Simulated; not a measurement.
**LaRuSe3: a trial structure relaxed**

Where does this trial cell of LaRuSe3 go when cell and atoms are let free?

Method: DFT PBE, scalar-relativistic, plane waves, PAW.

1 further run of the same task is left out (it didn't finish).

## (1) The system as given

Symmetry: Pm-3m, No. 221, cubic system. The conventional cell has a = 4.851 Å, b = 4.851 Å, c = 4.851 Å, α = 90.00°, β = 90.00°, γ = 90.00°. La (site symmetry m-3m) is surrounded by 12 Se at 3.43 Å. Ru (site symmetry m-3m) is surrounded by 6 Se at 2.43 Å. Around Se (site symmetry 4/mmm) lie 2 Ru at 2.43 Å and 4 La at 3.43 Å.

As a file:

```cif
data_structure
_symmetry_space_group_name_H-M 'Pm-3m'
_symmetry_Int_Tables_number 221
_cell_length_a 4.8510
_cell_length_b 4.8510
_cell_length_c 4.8510
_cell_angle_alpha 90.000
_cell_angle_beta 90.000
_cell_angle_gamma 90.000
_cell_volume 114.15
loop_
_atom_site_label
_atom_site_type_symbol
_atom_site_symmetry_multiplicity
_atom_site_Wyckoff_symbol
_atom_site_fract_x
_atom_site_fract_y
_atom_site_fract_z
_atom_site_occupancy
La1 La 1 b 0.50000 0.50000 0.50000 1
Ru1 Ru 1 a 0.00000 0.00000 0.00000 1
Se1 Se 3 d 0.50000 0.00000 0.00000 1
```

Recipe of the guess: species swapped into a database cell of EuNbO3 (Pm-3m, No. 221), with La on the Eu sites, Ru on the Nb sites and Se on the O sites. Its size is a rough estimate.

## (2) Probe: one point on a coarse mesh

input.yaml reads:

```yaml
crystal:
  lattice:
    - [4.85098394, 0.0, 0.0]
    - [0.0, 4.85098394, 0.0]
    - [0.0, 0.0, 4.85098394]
  atoms:
    - { symbol: La, position: [0.5, 0.5, 0.5] }
    - { symbol: Ru, position: [0.0, 0.0, 0.0], spin: 1.0 }
    - { symbol: Se, position: [0.5, 0.0, 0.0] }
    - { symbol: Se, position: [0.0, 0.5, 0.0] }
    - { symbol: Se, position: [0.0, 0.0, 0.5] }
basis:
  ecutwfc: 420
kpoints:
  mp_grid: { grid: [4, 4, 4] }
hamiltonian:
  xc: pbe
scf:
  occupations: { method: gaussian, width: 0.1 }
  lower_state_search: "off"
output:
  forces: true
  stress: true
  eigenvalues: true
  populations: true
magnetization:
  spin_polarized: true
```

Launch:

```bash
$ dft run input.yaml --threads 1 --pin off --max-ram 2048MiB --backend cpu --events-out ev --progress --plain --runs-dir out
```

The log of the run (excerpt; [...] marks lines left out):

```text
Warning: RAYON_NUM_THREADS=1 ignored (pool sized by the plan → 1); use --threads N
La: projections on atomic orbitals take those of the free atom [Kr 4d10] 4f0 5s2 5p6 5d1 6s2, of charge +0.00 (hamiltonian.pseudopotentials.projection_atoms); the dataset's partial waves leave at most 1.9e-5 of an orbital's norm unspanned inside its sphere
[...]
Pseudopotentials: kind: paw
Pseudopotential: La, paw, valence charge 11, recommended cutoff 420 eV (normal), La.paw
Pseudopotential: Ru, paw, valence charge 16, recommended cutoff 420 eV (normal), Ru.paw
Pseudopotential: Se, paw, valence charge 16, recommended cutoff 420 eV (normal), Se.paw
Functional definition: PBE
[...]
Crystal: 5 atoms, lattice volume = 114.154 Å³
Basis set: ecut = 420 eV, 2205 PW (Γ), exchange–correlation on 72×72×72 points (8 copies of the dense FFT grid, shifted against one another)
Bands: 46, of which v1, the nominal top of the filled ones, is band 38 counted from 1 (37 counted from 0)
Symmetry: 48 space group operations
Space group: Pm-3m (ITA 221), of the structure as read, at distance tolerance 4.9e-5 Å
Magnetic group: BNS 221.92 (UNI 1594), of the structure as read, at distance tolerance 4.9e-5 Å
k-points: 10 of 64
[...]
Starting moments: Σ|m| = 1 μB on 1 of 5 sites
[...]
SCF converged after 15 iterations
Magnetization: 2.1430 μB (38.5715 up, 36.4285 down)
Absolute magnetization: 2.1602 μB (∫|ρ↑−ρ↓|, with the PAW one-centre terms)
Spin contamination: 0.0132 ħ² per cell (⟨S²⟩ above its minimum at these occupations)
Per-site moments (μB) at R_I (Å): [(0.08122702899890324, 1.4149425012529273), (1.2152117826366242, 1.000515437625), (0.1150194890724375, 1.000515437625), (0.11501948907243797, 1.000515437625), (0.11501948907243836, 1.000515437625)]
Free energy (F): -28539.269542 eV
[...]
E sigma→0 (E₀):  -28539.260971 eV
Entropy (-TS):   -0.017142 eV (-3.428 meV/atom)
Fermi energy:    12.163277 eV
[...]
--- Forces (eV/Å), atoms counted from 1 ---
  atom   1  La     0.00000000     0.00000000     0.00000000
  atom   2  Ru    -0.00000000     0.00000000     0.00000000
  atom   3  Se    -0.00000000     0.00000000    -0.00000000
  atom   4  Se    -0.00000000     0.00000000    -0.00000000
  atom   5  Se    -0.00000000     0.00000000     0.00000000
[...]
--- Stress (GPa, compression-positive) ---
        4.594587      -0.000000      -0.000000
       -0.000000       4.594587       0.000000
       -0.000000       0.000000       4.594587
  P = ⅓ Tr σ = 4.5946 GPa (45.946 kbar)
--- Band table (eV; the first three rows and the last of 20) ---
[...]
--- Löwdin populations: 5 sites ---
  site symbol       q [e]    m [muB]
     0     La     10.3328     0.1411
     1     Ru     15.7593     1.3425
     2     Se     16.2365     0.2165
     3     Se     16.2365     0.2165
     4     Se     16.2365     0.2165
  spilling = 0.002646 (of n_electrons = 75.000000)
```

It took 11 s on 1 thread of Arm Neoverse V2, shared host; peak memory 0.46 GiB.

Per atom:

```tsv
atom	moment in the atom's sphere (μB)	Löwdin electrons
La1	0.08	10.33
Ru2	1.22	15.76
Se3	0.12	16.24
Se4	0.12	16.24
Se5	0.12	16.24
```

The Löwdin counts miss 0.20 of the 75 electrons, which the atomic orbitals do not span, so they are no charges.

From the probe: pressure 4.6 GPa, largest force 0.00 eV/Å, gap on this mesh none (metal). A guess like this is first relaxed loosely on the coarse mesh.

## (3) Coarse relaxation

input.yaml: that of step 2 with these lines changed.

```diff
@@ -27 +27,6 @@
   spin_polarized: true
+relax:
+  adjacent_minimum: "off"
+  f_tol: 0.04
+  max_steps: 70
+  cell: { stress_tol: 0.4 }
```

Launch:

```bash
$ dft run input.yaml --threads 1 --pin off --max-ram 2048MiB --backend cpu --events-out ev --progress --plain --runs-dir out
```

The log of the run:

```text
Warning: RAYON_NUM_THREADS=1 ignored (pool sized by the plan → 1); use --threads N
La: projections on atomic orbitals take those of the free atom [Kr 4d10] 4f0 5s2 5p6 5d1 6s2, of charge +0.00 (hamiltonian.pseudopotentials.projection_atoms); the dataset's partial waves leave at most 1.9e-5 of an orbital's norm unspanned inside its sphere
Engine: dft, aarch64-unknown-linux-gnu
Pseudopotentials: kind: paw
Pseudopotential: La, paw, valence charge 11, recommended cutoff 420 eV (normal), La.paw
Pseudopotential: Ru, paw, valence charge 16, recommended cutoff 420 eV (normal), Ru.paw
Pseudopotential: Se, paw, valence charge 16, recommended cutoff 420 eV (normal), Se.paw
Functional definition: PBE
  parameter kappa = 0.804
  parameter beta = 0.06672455060314922
  exchange = pbe_x(kappa = kappa, mu = beta*pi^2/3)
  correlation = pbe_c(beta = beta)
Crystal: 5 atoms, lattice volume = 114.154 Å³
Basis set: ecut = 420 eV, 2205 PW (Γ), exchange–correlation on 72×72×72 points (8 copies of the dense FFT grid, shifted against one another)
Bands: 46, of which v1, the nominal top of the filled ones, is band 38 counted from 1 (37 counted from 0)
Symmetry: 48 space group operations
Space group: Pm-3m (ITA 221), of the structure as read, at distance tolerance 4.9e-5 Å
Magnetic group: BNS 221.92 (UNI 1594), of the structure as read, at distance tolerance 4.9e-5 Å
k-points: 10 of 64
Non-local potential: La, projectors of the file, l = 0: 3, l = 1: 2, l = 2: 2, l = 3: 3
Non-local potential: Ru, projectors of the file, l = 0: 3, l = 1: 2, l = 2: 2, l = 3: 1
Non-local potential: Se, projectors of the file, l = 0: 2, l = 1: 2, l = 2: 3, l = 3: 1
PAW form: soft (Blöchl's): semilocal exchange-correlation on the pseudo side does not see the compensation charge
PAW one-centre angular grid: La, 590 points (default); XC on 64 Gauss nodes
PAW one-centre angular grid: Ru, 590 points (default); XC on 64 Gauss nodes
PAW one-centre angular grid: Se, 590 points (default); XC on 64 Gauss nodes
Initial density: superposition of atomic densities (chi_scale 0.1, normalization cell, long waves kept (reshape's long-wave potential 0.00 eV rms))
Starting moments: Σ|m| = 1 μB on 1 of 5 sites
Initial wavefunctions: pseudopotential atomic-orbital guess
Functional: x = pbe(κ = 0.804, μ = 0.2195149727645171), c = pbe(β = 0.06672455060314922)
SCF iter   1: F=—  HF=-28550.068950 eV  |F-HF|=—  |Δ(HF+E_count)|=         —  Δρ=2.15e-1 (↑2.15e-1 ↓1.95e-1)  dr2=3.77e2  dr2_m=4.20e-1  M=0.127 μB ∫|m|=0.310 μB  β_m=0.30  ethr=3.10e-3  ⟨swp⟩=4.4  Hψ=2673  notcnv=0
preconditioner: auto → Kerker (q_TF=auto, 2.544 Å⁻¹)  [metal: Δε(μ)=0.001 eV  Ē_g=7.381 eV  σ=0.100 eV  W_gap=0.01  n_scr=26 (ndim 8)  ℏωp=20.6 eV  f_vac=0.000  D(μ)=51.67/eV (n_scr^D=1364)]
spin=Collinear: Kerker preconditioning applied to the charge; magnetization (m = ρ↑ − ρ↓) channel mixes plain (no charge-response kernel on spin).
SCF iter   2: F=—  HF=-28545.619880 eV  |F-HF|=—  |Δ(HF+E_count)|=    4.45e0  Δρ=6.70e-2 (↑5.54e-2 ↓6.70e-2)  dr2=2.22e1  dr2_m=1.07e-1  M=0.525 μB ∫|m|=0.534 μB  β_m=0.30  ethr=3.10e-3  ⟨swp⟩=6.7  Hψ=2809  notcnv=0  defer=8
SCF iter   3: F=—  HF=-28542.723530 eV  |F-HF|=—  |Δ(HF+E_count)|=    2.90e0  Δρ=4.04e-2 (↑4.04e-2 ↓3.88e-2)  dr2=7.25e0  dr2_m=1.82e-2  M=1.157 μB ∫|m|=1.167 μB  β_m=1.00  ethr=3.10e-3  ⟨swp⟩=3.4  Hψ=1710  notcnv=0  defer=41
SCF iter   4: F=—  HF=-28541.469847 eV  |F-HF|=—  |Δ(HF+E_count)|=    1.25e0  Δρ=3.25e-2 (↑3.25e-2 ↓3.02e-2)  dr2=4.57e0  dr2_m=2.63e-2  M=1.552 μB ∫|m|=1.572 μB  β_m=1.00  ethr=3.10e-3  ⟨swp⟩=3.2  Hψ=1473  notcnv=0  defer=41
SCF iter   5: F=—  HF=-28539.226476 eV  |F-HF|=—  |Δ(HF+E_count)|=    2.24e0  Δρ=5.21e-3 (↑4.69e-3 ↓5.21e-3)  dr2=4.72e-2  dr2_m=1.28e-2  M=1.741 μB ∫|m|=1.766 μB  β_m=1.00  ethr=3.10e-3  ⟨swp⟩=5.1  Hψ=2702  notcnv=0  defer=29
SCF iter   6: F=—  HF=-28539.243826 eV  |F-HF|=—  |Δ(HF+E_count)|=   1.73e-2  Δρ=5.45e-3 (↑4.72e-3 ↓5.45e-3)  dr2=1.22e-1  dr2_m=5.34e-3  M=1.866 μB ∫|m|=1.895 μB  β_m=1.00  ethr=6.29e-5  ⟨swp⟩=3.9  Hψ=2313  notcnv=0  defer=27
SCF iter   7: F=—  HF=-28539.270163 eV  |F-HF|=—  |Δ(HF+E_count)|=   2.63e-2  Δρ=4.18e-3 (↑4.18e-3 ↓1.93e-3)  dr2=6.57e-2  dr2_m=3.71e-3  M=2.007 μB ∫|m|=2.039 μB  β_m=0.30  ethr=6.29e-5  ⟨swp⟩=4.9  Hψ=2345  notcnv=0  defer=26
Mixer restart at iter 7: flushing history
spin-set hold released at iteration 7 (site moments contracting): the magnetisation degrees of freedom join the quasi-Newton model from the next iteration; the mixer history was flushed
SCF iter   8: F=—  HF=-28539.264765 eV  |F-HF|=—  |Δ(HF+E_count)|=   5.40e-3  Δρ=2.48e-3 (↑2.48e-3 ↓1.85e-3)  dr2=1.76e-2  dr2_m=3.06e-3  M=2.016 μB ∫|m|=2.048 μB  β_m=0.49  ethr=6.29e-5  ⟨swp⟩=2.2  Hψ=1161  notcnv=0  defer=26
SCF iter   9: F=—  HF=-28539.267326 eV  |F-HF|=—  |Δ(HF+E_count)|=   2.56e-3  Δρ=1.77e-3 (↑1.77e-3 ↓1.17e-3)  dr2=1.75e-3  dr2_m=1.98e-3  M=2.080 μB ∫|m|=2.114 μB  β_m=0.62  ethr=2.35e-5  ⟨swp⟩=2.3  Hψ=1429  notcnv=0  defer=26
SCF iter  10: F=—  HF=-28539.268963 eV  |F-HF|=—  |Δ(HF+E_count)|=   1.64e-3  Δρ=1.27e-3 (↑7.75e-4 ↓1.27e-3)  dr2=9.15e-4  dr2_m=1.01e-3  M=2.104 μB ∫|m|=2.139 μB  β_m=0.81  ethr=2.34e-6  ⟨swp⟩=2.5  Hψ=1658  notcnv=0  defer=23
SCF iter  11: F=—  HF=-28539.269694 eV  |F-HF|=—  |Δ(HF+E_count)|=   7.31e-4  Δρ=1.50e-4 (↑1.50e-4 ↓9.45e-5)  dr2=6.42e-5  dr2_m=2.92e-6  M=2.143 μB ∫|m|=2.180 μB  β_m=0.71  ethr=1.22e-6  ⟨swp⟩=2.2  Hψ=1906  notcnv=0  defer=24
SCF iter  12: F=—  HF=-28539.269619 eV  |F-HF|=—  |Δ(HF+E_count)|=   7.50e-5  Δρ=6.11e-5 (↑6.11e-5 ↓5.70e-5)  dr2=2.07e-5  dr2_m=1.02e-6  M=2.143 μB ∫|m|=2.181 μB  β_m=0.81  ethr=8.56e-8  ⟨swp⟩=2.0  Hψ=1655  notcnv=0  defer=24
SCF iter  13: F=—  HF=-28539.269542 eV  |F-HF|=—  |Δ(HF+E_count)|=   7.68e-5  Δρ=2.19e-5 (↑1.79e-5 ↓2.19e-5)  dr2=2.11e-6  dr2_m=1.93e-7  M=2.143 μB ∫|m|=2.180 μB  β_m=0.91  ethr=2.76e-8  ⟨swp⟩=2.0  Hψ=1270  notcnv=0  defer=24
SCF iter  14: F=—  HF=-28539.269542 eV  |F-HF|=—  |Δ(HF+E_count)|=   1.13e-7  Δρ=6.41e-6 (↑6.41e-6 ↓5.82e-6)  dr2=1.67e-7  dr2_m=1.40e-8  M=2.143 μB ∫|m|=2.180 μB  β_m=0.95  ethr=2.81e-9  ⟨swp⟩=2.0  Hψ=1448  notcnv=0  defer=24
iter 15 did not close the SCF: its close was put off until two iterations running show no level that it waits for move by more than its bar (scf_convergence_deferred on its scf_iter line)
SCF iter  15: F=-28539.269542 eV  HF=-28539.269542 eV  |F-HF|=2.44e-9  |Δ(HF+E_count)|=   1.14e-8  Δρ=2.01e-6 (↑2.01e-6 ↓1.49e-6)  dr2=1.16e-8  dr2_m=1.62e-9  M=2.143 μB ∫|m|=2.180 μB  β_m=0.98  ethr=1.33e-10  ⟨swp⟩=8.8  Hψ=3764  notcnv=0
iter 16 did not close the SCF: its close was put off until two iterations running show no level that it waits for move by more than its bar (scf_convergence_deferred on its scf_iter line)
SCF iter  16: F=-28539.269542 eV  HF=-28539.269542 eV  |F-HF|=4.73e-11  |Δ(HF+E_count)|=   6.42e-9  Δρ=3.54e-7 (↑3.54e-7 ↓3.17e-7)  dr2=6.93e-10  dr2_m=1.69e-11  M=2.143 μB ∫|m|=2.180 μB  β_m=0.99  ethr=1.55e-11  ⟨swp⟩=2.0  Hψ=2400  notcnv=0
SCF iter  17: F=-28539.269542 eV  HF=-28539.269542 eV  |F-HF|=1.09e-11  |Δ(HF+E_count)|=  2.80e-10  Δρ=8.96e-8 (↑8.96e-8 ↓7.38e-8)  dr2=1.91e-11  dr2_m=2.93e-12  M=2.143 μB ∫|m|=2.180 μB  ethr=1.00e-12  ⟨swp⟩=1.0  Hψ=2247  notcnv=0
SCF 1 converged in 17 iterations: F = -28539.269542 eV  dr2 = 1.91e-11
relax step   1: F+E_penalty+E_count = -28539.26954195 eV  Δ(F+E_penalty+E_count) = +0.000e0 eV  max|allowed force component| = 9.387e-30 eV/Å  Δτ_max = 0.0000 Å  P = +4.595 GPa  Ω = 114.154 Å³  (17 SCF iters, dr2 threshold 1.00e-7 eV, accepted)
[... 21 lines left out ...]
relax step   2: F+E_penalty+E_count = -28539.34641058 eV  Δ(F+E_penalty+E_count) = -7.687e-2 eV  max|allowed force component| = 3.133e-30 eV/Å  Δτ_max = 0.0000 Å  P = -1.003 GPa  Ω = 121.729 Å³  energy of the carried Pulay correction = -7.431e-4 eV  (10 SCF iters, dr2 threshold 5.00e-7 eV, accepted)
[... 11 lines left out ...]
relax step   3: F+E_penalty+E_count = -28539.35145104 eV  Δ(F+E_penalty+E_count) = -5.040e-3 eV  max|allowed force component| = 7.258e-30 eV/Å  Δτ_max = 0.0000 Å  P = -0.085 GPa  Ω = 120.298 Å³  energy of the carried Pulay correction = -6.064e-4 eV  (6 SCF iters, dr2 threshold 5.00e-7 eV, accepted)
[... 12 lines left out ...]
relax step   4: F+E_penalty+E_count = -28539.35194141 eV  Δ(F+E_penalty+E_count) = -4.904e-4 eV  max|allowed force component| = 9.256e-30 eV/Å  Δτ_max = 0.0000 Å  P = -0.087 GPa  Ω = 120.298 Å³  stress off target by 8.70e-2 GPa  SCF on the basis re-selected at this cell (its energy is not comparable with the rows above)  (7 SCF iters)
basis re-selected at this cell: Δ(F+E_penalty+E_count) = -4.904e-4 eV, ΔP = -0.002 GPa vs the last step (what re-selecting the basis moved, of the pressure what is left beyond the Pulay correction that the steps carried, after the strain that the cell walked since its last selection, with what the two solves' SCF thresholds leave and, on support functions, any second-order correction that the steps lacked; it is no measure of the basis error at this ecutwfc). This SCF's stress stands 8.70e-2 GPa from its target on what of the cell is left free (relax.cell.stress_tol is 4.00e-1 GPa) and its largest allowed force component is 9.26e-30 eV/Å (relax.f_tol is 4.00e-2 eV/Å): within both
SCF converged after 7 iterations
Magnetization: 2.1821 μB (38.5911 up, 36.4089 down)
Absolute magnetization: 2.2011 μB (∫|ρ↑−ρ↓|, with the PAW one-centre terms)
Spin contamination: 0.0158 ħ² per cell (⟨S²⟩ above its minimum at these occupations)
Per-site moments (μB) at R_I (Å): [(0.07225501902901488, 1.439887301935309), (1.3048644904887512, 1.0181540753428586), (0.10953799030654882, 1.0181540753428586), (0.10953799030654852, 1.0181540753428586), (0.10953799030654851, 1.0181540753428588)]
Free energy (F): -28539.351941 eV
Harris-Foulkes:  -28539.351941 eV  (|F-HF|=3.82e-10)
Internal energy: -28539.333248 eV  (E = F + TS)
E sigma→0 (E₀):  -28539.342595 eV
Entropy (-TS):   -0.018694 eV (-3.739 meV/atom)
Fermi energy:    11.327106 eV
--- Per-component energies (eV) ---
  E_band       = -1280.901455
  E_kinetic    = 1060.445580
  E_local      = -10184.021447  (includes V_loc(G=0)·N_el)
  E_nonlocal   = -1341.251877
  E_hartree    = 4748.604966
  E_xc         = -640.962369
  E_vxc        = -679.401212  (∫ρ·V_xc dr)
  E_paw        = -14615.178249  (= ΣΔE_a)
  E_vpaw       = 366.116079  (= ΣTr[D̂ρ^β])
  E_aug_tail   = -0.002004  (compensation charges beyond the density's cutoff)
  E_ewald      = -7566.967848
  E_smearing   = -0.018694  (= −TS)
  E_closure    = -0.000000  (closes the sum)
  Σ components = -28539.351941   (vs F -28539.351941, Δ=0.00e0)
--- Forces (eV/Å), atoms counted from 1 ---
  atom   1  La    -0.00000000    -0.00000000     0.00000000
  atom   2  Ru     0.00000000    -0.00000000     0.00000000
  atom   3  Se     0.00000000     0.00000000    -0.00000000
  atom   4  Se    -0.00000000    -0.00000000     0.00000000
  atom   5  Se     0.00000000     0.00000000    -0.00000000
  max |Σ_I F_I| component: 3.05e-29 eV/Å
--- Stress (GPa, compression-positive) ---
       -0.087032      -0.000000      -0.000000
       -0.000000      -0.087032      -0.000000
       -0.000000      -0.000000      -0.087032
  P = ⅓ Tr σ = -0.0870 GPa (-0.870 kbar)
--- Band table (eV; the first three rows and the last of 20) ---
  k-point 0 ↑: bands = ["-61.6708", "-36.1231", "-36.1231", "-36.1231", "-36.0936", "-36.0936", "-36.0936", "-36.0904", "-36.0904", "-36.0904", "-36.0444", "-36.0444", "-36.0444", "-36.0428", "-36.0428", "-36.0414", "-31.7611", "-31.7611", "-31.7611", "-22.1249", "-5.7254", "-5.7254", "-5.7254", "-2.7017", "-1.1945", "-1.1945", "7.0805", "7.0805", "7.0805", "8.8151", "8.8151", "8.8151", "9.6147", "9.6147", "9.6147", "10.1596", "10.1596", "10.9282", "10.9282", "10.9282", "12.3552", "12.3552", "12.6588", "12.7436", "12.7436", "12.7436"]
[... 3 lines left out ...]
--- Relaxed structure (3 steps of the walk, 3 accepted, 1 SCFs on fresh bases) ---
  F+E_penalty+E_count = -28539.35194141 eV   max|allowed force component| = 9.256e-30 eV/Å   (the final SCF, on the basis selected at the relaxed cell)
  cell:  # Å, volume = 120.2981 Å³
    - [4.936504607722952, 2.5839560087195413e-33, 1.925929944387236e-33]
    - [2.5839560087195413e-33, 4.936504607722952, 9.629649721936178e-35]
    - [1.6691392851356043e-33, 1.2839532962581572e-34, 4.936504607722953]
  atoms:
    - { symbol: La, position: [0.49999999999999994, 0.49999999999999994, 0.4999999999999999] }
    - { symbol: Ru, position: [-5.889106456565456e-35, -9.92546032006197e-37, -1.6542433866757565e-36] }
    - { symbol: Se, position: [0.49999999999999994, -2.6467894186800488e-36, 3.308486773351472e-36] }
    - { symbol: Se, position: [2.3821104768119498e-35, 0.49999999999999994, 4.96273016002652e-36] }
    - { symbol: Se, position: [1.3895644448065188e-35, 2.315940741344941e-36, 0.4999999999999999] }
--- Löwdin populations: 5 sites ---
  site symbol       q [e]    m [muB]
     0     La     10.2591     0.1244
     1     Ru     15.7205     1.4362
     2     Se     16.2765     0.2040
     3     Se     16.2765     0.2040
     4     Se     16.2765     0.2040
  spilling = 0.002545 (of n_electrons = 75.000000)
```

Wall time 33 s (1 thread of Arm Neoverse V2, shared host); peak memory 0.47 GiB.

Relaxation path:

```
step  E - E(step 1) (eV/cell)  largest force component (eV/Å)  pressure (GPa)  volume (Å³)
   1                   0.0000                          0.0000            4.59       114.15
   2                  -0.0769                          0.0000           -1.00       121.73
   3                  -0.0819                          0.0000           -0.08       120.30
   4                  -0.0824                          0.0000           -0.09       120.30
```

Step 1 is the start. Step 4 repeats the geometry before it on a plane-wave basis chosen anew for that cell, so its energy need not be comparable with the rows above.

|  | before | after | change |
| --- | --- | --- | --- |
| a (Å) | 4.851 | 4.937 | +1.8 % |
| b (Å) | 4.851 | 4.937 | +1.8 % |
| c (Å) | 4.851 | 4.937 | +1.8 % |
| volume (Å³/atom) | 22.83 | 24.06 | +5.4 % |
| shortest distance (Å) | 2.425 | 2.468 | +1.8 % |
| space group (0.01 Å) | Pm-3m | Pm-3m | same |

The run keeps the 48 symmetry operations of the start, so it could not have lowered the symmetry.

Per atom:

```tsv
atom	moment in the atom's sphere (μB)	Löwdin electrons
La1	0.07	10.26
Ru2	1.30	15.72
Se3	0.11	16.28
Se4	0.11	16.28
Se5	0.11	16.28
```

The Löwdin counts miss 0.19 of the 75 electrons, which the atomic orbitals do not span, so they are no charges.

(Continued in part 2 of 2.)
